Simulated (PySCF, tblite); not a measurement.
# methyl ethanesulfonate (C₃H₈O₃S): a rotation path, then NMR shifts on frames

How do NMR shifts of methyl ethanesulfonate (C₃H₈O₃S) (`CCS(=O)(=O)OC`) change as the atoms move?

Computed with tblite 0.8.0 and PySCF 2.14.0, with density-fitted response routines of our own, on a single molecule in the gas phase. Atoms are numbered from 0 throughout.

### 1 The molecule as given

15 atoms, charge 0, multiplicity 1; geometry from: GFN2-xTB.

Bonds of the start (Å): C0–C1 1.51, C1–S2 1.81, S2–O3 1.43, S2–O4 1.42, S2–O5 1.61, O5–C6 1.41, C0–H7 1.09, C0–H8 1.09, C0–H9 1.09, C1–H10 1.09, C1–H11 1.09, C6–H12 1.09, C6–H13 1.09, C6–H14 1.09.

### 2 A band between two rotamers with GFN2-xTB

The job: settings as JSON, then the geometry in Å.

```
{"job": {"kind": "neb", "xc": "GFN2-xTB", "basis": "xTB", "atoms": [0, 1, 2, 5], "turn": 120}, "charge": 0, "multiplicity": 1}
C     -1.773523     0.761765     0.333722
C     -1.087228    -0.580852     0.376005
S      0.095036    -0.644127    -0.994130
O      0.818223    -1.879665    -0.936021
O     -0.560443    -0.278846    -2.203658
O      1.102169     0.565831    -0.637772
C      2.170482     0.283219     0.240534
H     -1.050812     1.556570     0.500544
H     -2.210854     0.903327    -0.651248
H     -2.557045     0.829529     1.085916
H     -1.771444    -1.407256     0.210128
H     -0.516193    -0.750646     1.283202
H      3.029085     0.870748    -0.083871
H      2.406758    -0.781761     0.190833
H      1.901376     0.560153     1.263903
```

Level: GFN2-xTB climbing-image nudged elastic band, gas phase.

Launch:

```bash
> OMP_NUM_THREADS=1 python probes_run.py task.json out
```

The driver reads the jobs from task.json and runs them one after another.

Standard output:

```text
image   E - E0 / eV
  0      -0.0000
  1       0.0142
  2       0.0445
  3       0.0718
  4       0.0821
  5       0.0719
  6       0.0490
  7       0.0271
  8       0.0168
```

The final band, with the dihedral C0–C1–S2–O5:

| image | dihedral (°) | energy (eV) | energy (kcal/mol) |
| --- | --- | --- | --- |
| 0 | 62 | 0.000 | 0.0 |
| 1 | 75 | 0.014 | 0.3 |
| 2 | 90 | 0.045 | 1.0 |
| 3 | 104 | 0.072 | 1.7 |
| 4 | 119 | 0.082 | 1.9 |
| 5 | 134 | 0.072 | 1.7 |
| 6 | 149 | 0.049 | 1.1 |
| 7 | 164 | 0.027 | 0.6 |
| 8 | 180 | 0.017 | 0.4 |

### 3 Shielding tensors: image 0, PBE0/pcSseg-1

The job: settings as JSON, then the geometry in Å.

```
{"job": {"kind": "nmr", "xc": "PBE0", "basis": "pcSseg-1", "pop": false}, "charge": 0, "multiplicity": 1}
C     -1.773500     0.761800     0.333700
C     -1.087200    -0.580900     0.376000
S      0.095000    -0.644100    -0.994100
O      0.818200    -1.879700    -0.936000
O     -0.560400    -0.278800    -2.203700
O      1.102200     0.565800    -0.637800
C      2.170500     0.283200     0.240500
H     -1.050800     1.556600     0.500500
H     -2.210900     0.903300    -0.651200
H     -2.557000     0.829500     1.085900
H     -1.771400    -1.407300     0.210100
H     -0.516200    -0.750600     1.283200
H      3.029100     0.870700    -0.083900
H      2.406800    -0.781800     0.190800
H      1.901400     0.560200     1.263900
```

With the program's defaults for keys left out, this is: GIAO PBE0/pcSseg-1 NMR shielding, non-relativistic, gas phase.

Standard output:

```text
coarse grid: 13104 points
cycle   1  E = -742.0306859676  dE =  1.676e+00  |g| = 1.181e+00  |ddm| = 3.586e+00
cycle   2  E = -741.5353754297  dE =  4.953e-01  |g| = 2.045e+00  |ddm| = 2.336e+00
cycle   3  E = -742.2690760319  dE = -7.337e-01  |g| = 2.157e-01  |ddm| = 1.636e+00
cycle   4  E = -742.2773776258  dE = -8.302e-03  |g| = 9.035e-02  |ddm| = 2.154e-01
cycle   5  E = -742.2786853450  dE = -1.308e-03  |g| = 2.635e-02  |ddm| = 6.481e-02
cycle   6  E = -742.2788278118  dE = -1.425e-04  |g| = 5.150e-03  |ddm| = 2.197e-02
cycle   7  E = -742.2788332486  dE = -5.437e-06  |g| = 1.303e-03  |ddm| = 4.977e-03
final grid: 121976 points
cycle   8  E = -742.3539948573  dE = -2.431e-05  |g| = 1.303e-02  |ddm| = 2.541e-02
cycle   9  E = -742.3539615297  dE =  3.333e-05  |g| = 1.833e-02  |ddm| = 2.294e-02
cycle  10  E = -742.3540280676  dE = -6.654e-05  |g| = 1.963e-03  |ddm| = 1.405e-02
cycle  11  E = -742.3540287651  dE = -6.975e-07  |g| = 2.800e-04  |ddm| = 1.536e-03
cycle  12  E = -742.3540287755  dE = -1.037e-08  |g| = 1.671e-04  |ddm| = 2.996e-04
cycle  13  E = -742.3540287803  dE = -4.866e-09  |g| = 3.024e-05  |ddm| = 1.309e-04
cycle  14  E = -742.3540287805  dE = -1.719e-10  |g| = 9.079e-06  |ddm| = 2.695e-05
converged SCF energy = -742.3540287805

GIAO shielding tensors (ppm)
atom      isotropic    diamagn.    paramagn.     s11        s22        s33       span
  0 C      176.729     249.673     -72.944    166.651    175.438    188.099     21.448
  1 C      135.328     256.898    -121.571    105.695    126.008    174.280     68.585
  2 S      178.638    1052.829    -874.192     35.209    151.812    348.893    313.683
  3 O      121.789     400.387    -278.597     79.114    117.977    168.277     89.164
  4 O      123.223     399.461    -276.238     75.729    134.264    159.675     83.946
  5 O      182.334     404.385    -222.051     69.158    156.601    321.243    252.085
  6 C      132.427     246.388    -113.961    102.507    108.091    186.684     84.177
  7 H       30.380      31.729      -1.349     25.349     30.390     35.401     10.053
  8 H       29.995      30.259      -0.264     25.149     29.475     35.360     10.212
  9 H       30.524      28.749       1.775     25.987     27.213     38.371     12.385
 10 H       28.952      30.830      -1.878     24.853     28.297     33.707      8.855
 11 H       29.017      33.698      -4.681     25.577     28.979     32.495      6.918
 12 H       27.689      28.101      -0.412     23.344     25.237     34.485     11.142
 13 H       27.152      29.817      -2.664     23.112     26.711     31.634      8.522
 14 H       28.337      30.895      -2.559     23.664     26.553     34.793     11.128
```

It took 88 s on 1 thread, shared host.

The references, computed at this level on geometries of the same kind, shield at (ppm): 1H TMS 31.72, 13C TMS 186.9, 17O H2O 336.1, 33S CS2 504. Their shielding less the atom's gives the shift. The references are single molecules in the gas phase, so shifts against H2O, NH3, PH3, H3PO4 or CFCl3 are not on the usual liquid scales and can be off by tens of ppm. Each atom is listed at this fixed geometry, with no averaging over motion; a spectrum would average atoms that exchange fast.

| atoms | environment | σ (ppm) | δ (ppm) |
| --- | --- | --- | --- |
| C6 | methyl carbon bonded to O | 132.4 | 54.5 |
| C1 | sp3 CH2 bonded to S | 135.3 | 51.6 |
| C0 | methyl carbon | 176.7 | 10.2 |
| H13 | hydrogen on a methyl carbon bonded to O | 27.15 | 4.56 |
| H12 | hydrogen on a methyl carbon bonded to O | 27.69 | 4.03 |
| H14 | hydrogen on a methyl carbon bonded to O | 28.34 | 3.38 |
| H10 | hydrogen on an sp3 CH2 bonded to S | 28.95 | 2.76 |
| H11 | hydrogen on an sp3 CH2 bonded to S | 29.02 | 2.70 |
| H8 | hydrogen on a methyl carbon | 29.99 | 1.72 |
| H7 | hydrogen on a methyl carbon | 30.38 | 1.34 |
| H9 | hydrogen on a methyl carbon | 30.52 | 1.19 |
| S2 | sulfonyl sulfur | 179 | 325 |
| O3 | S=O oxygen | 121.8 | 214.3 |
| O4 | S=O oxygen | 123.2 | 212.9 |
| O5 | oxygen bonded to C, S | 182.3 | 153.7 |

The fields below are evaluated on a grid from the run's orbitals.

Frontier orbitals at PBE0/pcSseg-1, with the share of their density that lies nearest to each atom:

| orbital | energy (eV) | lies on |
| --- | --- | --- |
| HOMO | -8.89 | O3 48 %; O4 29 % |
| LUMO | 0.93 | H11, H14 about 18 % each; H7, H10 about 11 % each; H9 8 % |

ELF in a plane through or near 5 of the atoms.

Ten even steps from '0' (0.00) to '9' (1.00):
```
0000000000000000000000000000
0000000000000000000000000000
0000000000000000000000000000
0000000000000000000000000000
0000000035510000000000000000
0000000499970000001377200000
0000000699980000125999920000
0000001599960000137999930000
0000002478710012466899820000
0000015887300035686455200000
0000059999101365435200000000
0000059983023577477500000000
0000014201566455589820000000
0000000026857642168720000000
0000000047838630000000000000
0000000035888630000000000000
0000000002465420000000000000
0000000000122100000000000000
0000000000000000000000000000
0000000000000000000000000000
```
The map spans 11.1 Å across and 9.1 Å up, centred on the molecule. Atoms in the plane (x, y in Å): C1 (1.1, -0.3), O3 (-1.0, -2.0), H9 (2.6, 1.1), H13 (-2.4, -0.3), H14 (-1.8, 1.4).

On the surface of density 0.002 e/bohr³ the electrostatic potential runs from -1.64 V near O4 to 1.45 V near H11.

### 4 NMR shieldings: image 2, PBE0/pcSseg-1

The job: settings as JSON, then the geometry in Å.

```
{"job": {"kind": "nmr", "xc": "PBE0", "basis": "pcSseg-1", "pop": false}, "charge": 0, "multiplicity": 1}
C     -2.044000     0.676100     0.228800
C     -1.020500    -0.407800     0.460500
S      0.119500    -0.443300    -0.956200
O      0.703300    -1.748300    -1.054100
O     -0.510400     0.119800    -2.102000
O      1.267400     0.600800    -0.502200
C      2.347300     0.093000     0.253100
H     -1.556800     1.647300     0.201400
H     -2.525100     0.515600    -0.732400
H     -2.800600     0.677300     1.011200
H     -1.458500    -1.399800     0.516200
H     -0.403800    -0.228600     1.336100
H      3.247300     0.623800    -0.056600
H      2.456500    -0.975400     0.053700
H      2.174100     0.257500     1.320600
```

Level: GIAO PBE0/pcSseg-1 NMR shielding, non-relativistic, gas phase.

Standard output:

```text
coarse grid: 13104 points
cycle   1  E = -742.0277905234  dE =  1.664e+00  |g| = 1.182e+00  |ddm| = 3.587e+00
cycle   2  E = -741.5271538219  dE =  5.006e-01  |g| = 2.052e+00  |ddm| = 2.339e+00
cycle   3  E = -742.2667865719  dE = -7.396e-01  |g| = 2.183e-01  |ddm| = 1.639e+00
cycle   4  E = -742.2752817863  dE = -8.495e-03  |g| = 9.076e-02  |ddm| = 2.155e-01
cycle   5  E = -742.2765964033  dE = -1.315e-03  |g| = 2.635e-02  |ddm| = 6.410e-02
cycle   6  E = -742.2767392655  dE = -1.429e-04  |g| = 5.312e-03  |ddm| = 2.198e-02
cycle   7  E = -742.2767449470  dE = -5.681e-06  |g| = 1.577e-03  |ddm| = 5.147e-03
final grid: 121976 points
cycle   8  E = -742.3520579021  dE = -2.472e-05  |g| = 1.342e-02  |ddm| = 2.582e-02
cycle   9  E = -742.3520214738  dE =  3.643e-05  |g| = 1.902e-02  |ddm| = 2.370e-02
cycle  10  E = -742.3520931381  dE = -7.166e-05  |g| = 2.070e-03  |ddm| = 1.460e-02
cycle  11  E = -742.3520939110  dE = -7.729e-07  |g| = 3.214e-04  |ddm| = 1.609e-03
cycle  12  E = -742.3520939245  dE = -1.359e-08  |g| = 1.919e-04  |ddm| = 3.497e-04
cycle  13  E = -742.3520939311  dE = -6.587e-09  |g| = 3.075e-05  |ddm| = 1.464e-04
cycle  14  E = -742.3520939313  dE = -1.537e-10  |g| = 1.349e-05  |ddm| = 2.880e-05
converged SCF energy = -742.3520939313

GIAO shielding tensors (ppm)
atom      isotropic    diamagn.    paramagn.     s11        s22        s33       span
  0 C      175.939     248.105     -72.165    163.963    178.972    184.883     20.919
  1 C      133.722     257.010    -123.288    100.354    123.936    176.877     76.524
  2 S      179.448    1053.124    -873.675     34.250    153.248    350.848    316.598
  3 O      115.614     400.650    -285.035     68.575    113.564    164.703     96.128
  4 O      117.942     399.432    -281.490     69.944    125.929    157.953     88.008
  5 O      172.320     404.632    -232.313     42.790    152.126    322.043    279.253
  6 C      132.489     246.009    -113.520    102.303    108.074    187.089     84.786
  7 H       30.472      30.823      -0.352     25.934     29.399     36.082     10.147
  8 H       29.927      29.742       0.185     24.980     29.549     35.252     10.272
  9 H       30.517      28.223       2.295     25.872     27.347     38.333     12.461
 10 H       28.981      31.614      -2.633     24.458     28.982     33.503      9.045
 11 H       28.883      34.122      -5.239     25.137     29.782     31.730      6.593
 12 H       27.669      27.888      -0.220     23.327     25.357     34.323     10.996
 13 H       27.074      29.620      -2.545     23.070     26.757     31.396      8.327
 14 H       28.268      30.506      -2.238     23.733     26.356     34.715     10.983
```

Wall time 64 s (1 thread, shared host).

This run: δ C6 54.4, C1 53.2, C0 11.0, S2 324, H13 4.64, H12 4.05 ppm.

[end of part 1 of 2]
